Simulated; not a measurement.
# CH5B: interaction energy of a dimer with the counterpoise correction in Python

How strongly do two molecules of CH5B bind, and how much of that is basis error? Aim: the interaction energy of a dimer with the counterpoise correction, for CH5B, run from a script. SMILES: BC.

Computed with the Python package of the program. Level of theory: r2SCAN/def2-SVP.

### 1 Starting point

Bond lengths: B1–C2 1.613 Å, B1–H3 1.091 Å, B1–H4 1.150 Å, C2–H5 1.093 Å, C2–H6 1.114 Å, C2–H7 1.089 Å. Angles: B1–C2–H5 109.2°, B1–C2–H6 108.7°, B1–C2–H7 112.9°, H5–C2–H6 108.6°, H5–C2–H7 109.4°, H6–C2–H7 107.9°, C2–B1–H3 123.4°, C2–B1–H4 115.5°, H3–B1–H4 121.1°.

The script holds or builds the structure itself.

### 2 The code

run_dimer.py

```python
import dft as az

FIRST = [
    ("B", (-0.2201, -0.9003, 0.0519)),
    ("C", (0.1732, 0.6622, -0.0269)),
    ("H", (0.3978, -1.6517, 0.5458)),
    ("H", (-1.2246, -1.183, -0.4325)),
    ("H", (0.3139, 1.0486, 0.9859)),
    ("H", (1.1346, 0.7616, -0.5813)),
    ("H", (-0.5745, 1.2624, -0.543)),
]
SECOND = [
    ("B", (-0.0849, -4.2716, -1.4402)),
    ("C", (-0.901, -5.6076, -1.0511)),
    ("H", (-0.4627, -3.2634, -1.2636)),
    ("H", (0.9538, -4.4434, -1.9041)),
    ("H", (-1.1344, -5.5877, 0.0166)),
    ("H", (-1.8571, -5.6222, -1.6231)),
    ("H", (-0.3564, -6.5209, -1.2859)),
]

def energy(atoms, ghosts=()):
    molecule = az.Crystal.molecule()
    for symbol, xyz in atoms:
        molecule = molecule.atom(symbol, xyz)
    calc = (
        molecule.calculation()
        .basis(gaussian="def2-SVP")
        .functional("r2scan")
    )
    deck = calc.input()
    if ghosts:
        deck = deck.set(az.key.basis.gaussian.ghost_atoms, [{"symbol": s, "position_ang": list(xyz)} for s, xyz in ghosts])
    return az.Session.from_dict(deck).plan().execute().report["free_energy_ev"]

both = energy(FIRST + SECOND)
alone = energy(FIRST) + energy(SECOND)
ghosted = energy(FIRST, SECOND) + energy(SECOND, FIRST)
print(f"dimer {both:.6f} eV")
print(f"interaction, uncorrected   {23.060548 * (both - alone):8.3f} kcal/mol")
print(f"interaction, counterpoise  {23.060548 * (both - ghosted):8.3f} kcal/mol")
print(f"basis-set superposition    {23.060548 * (alone - ghosted):8.3f} kcal/mol")
```

### 3 The calls as engine input

The package turns the script's settings into the engine's input (first run):

```yaml
crystal:
  periodic: [false, false, false]
  atoms:
    - { symbol: B, position_ang: [-0.2201, -0.9003, 0.0519] }
    - { symbol: C, position_ang: [0.1732, 0.6622, -0.0269] }
    - { symbol: H, position_ang: [0.3978, -1.6517, 0.5458] }
    - { symbol: H, position_ang: [-1.2246, -1.183, -0.4325] }
    - { symbol: H, position_ang: [0.3139, 1.0486, 0.9859] }
    - { symbol: H, position_ang: [1.1346, 0.7616, -0.5813] }
    - { symbol: H, position_ang: [-0.5745, 1.2624, -0.543] }
    - { symbol: B, position_ang: [-0.0849, -4.2716, -1.4402] }
    - { symbol: C, position_ang: [-0.901, -5.6076, -1.0511] }
    - { symbol: H, position_ang: [-0.4627, -3.2634, -1.2636] }
    - { symbol: H, position_ang: [0.9538, -4.4434, -1.9041] }
    - { symbol: H, position_ang: [-1.1344, -5.5877, 0.0166] }
    - { symbol: H, position_ang: [-1.8571, -5.6222, -1.6231] }
    - { symbol: H, position_ang: [-0.3564, -6.5209, -1.2859] }
basis:
  gaussian:
    orbitals: def2-SVP
hamiltonian:
  xc: r2scan
```

### 4 The run

The run is started by

```sh
python run_dimer.py
```

What it wrote:

```text
dimer -3582.294454 eV
interaction, uncorrected      0.602 kcal/mol
interaction, counterpoise     0.780 kcal/mol
basis-set superposition       0.178 kcal/mol
```

It took 14 s on 1 thread of Arm Neoverse V1, shared host; peak memory 0.2 GiB.

### 5 Inputs of later runs

The engine's inputs for some of the other runs:

Run 2, against run 1:

```diff
@@ -11,7 +10,0 @@
-    - { symbol: B, position_ang: [-0.0849, -4.2716, -1.4402] }
-    - { symbol: C, position_ang: [-0.901, -5.6076, -1.0511] }
-    - { symbol: H, position_ang: [-0.4627, -3.2634, -1.2636] }
-    - { symbol: H, position_ang: [0.9538, -4.4434, -1.9041] }
-    - { symbol: H, position_ang: [-1.1344, -5.5877, 0.0166] }
-    - { symbol: H, position_ang: [-1.8571, -5.6222, -1.6231] }
-    - { symbol: H, position_ang: [-0.3564, -6.5209, -1.2859] }
```

Run 3, against run 1:

```diff
@@ -4,7 +3,0 @@
-    - { symbol: B, position_ang: [-0.2201, -0.9003, 0.0519] }
-    - { symbol: C, position_ang: [0.1732, 0.6622, -0.0269] }
-    - { symbol: H, position_ang: [0.3978, -1.6517, 0.5458] }
-    - { symbol: H, position_ang: [-1.2246, -1.183, -0.4325] }
-    - { symbol: H, position_ang: [0.3139, 1.0486, 0.9859] }
-    - { symbol: H, position_ang: [1.1346, 0.7616, -0.5813] }
-    - { symbol: H, position_ang: [-0.5745, 1.2624, -0.543] }
```

Run 5, against run 1:

```diff
@@ -4,7 +3,0 @@
-    - { symbol: B, position_ang: [-0.2201, -0.9003, 0.0519] }
-    - { symbol: C, position_ang: [0.1732, 0.6622, -0.0269] }
-    - { symbol: H, position_ang: [0.3978, -1.6517, 0.5458] }
-    - { symbol: H, position_ang: [-1.2246, -1.183, -0.4325] }
-    - { symbol: H, position_ang: [0.3139, 1.0486, 0.9859] }
-    - { symbol: H, position_ang: [1.1346, 0.7616, -0.5813] }
-    - { symbol: H, position_ang: [-0.5745, 1.2624, -0.543] }
@@ -20,0 +14,8 @@
+    ghost_atoms:
+      - { symbol: B, position_ang: [-0.2201, -0.9003, 0.0519] }
+      - { symbol: C, position_ang: [0.1732, 0.6622, -0.0269] }
+      - { symbol: H, position_ang: [0.3978, -1.6517, 0.5458] }
+      - { symbol: H, position_ang: [-1.2246, -1.183, -0.4325] }
+      - { symbol: H, position_ang: [0.3139, 1.0486, 0.9859] }
+      - { symbol: H, position_ang: [1.1346, 0.7616, -0.5813] }
+      - { symbol: H, position_ang: [-0.5745, 1.2624, -0.543] }
```

### 6 Run by run

From the records of these 5 runs:

```csv
run,system,ghost atoms,energy (eV),SCF cycles,CPU time (s)
1,C2H10B2,not set,-3582.2945,15,4
2,CH5B,not set,-1791.1602,14,1.4
3,CH5B,not set,-1791.1604,14,1.4
4,CH5B,a list of 7,-1791.1632,14,3.2
5,CH5B,a list of 7,-1791.1651,14,3.2
```

Totals carry meaning only in balanced differences at one level of theory.

### 7 Summary of results

| quantity | value |
| --- | --- |
| interaction energy, uncorrected | 0.602 kcal/mol |
| interaction energy, counterpoise | 0.780 kcal/mol |
| runs compared | 5 |

In words: The pair is unbound at this geometry and level. Uncorrected it is 0.602 kcal/mol, with the counterpoise correction 0.780 kcal/mol; the difference, 0.178 kcal/mol, is the superposition error. In this basis both values are repulsive. Reading the output:
- The dimer is a generated trial pose of unrelaxed monomers, not a minimum, so the figure is no binding energy, and the basis set is small.
- This level lacks the dispersion part of the attraction (electrostatics and induction are there), which can decide the sign where the interaction is weak.
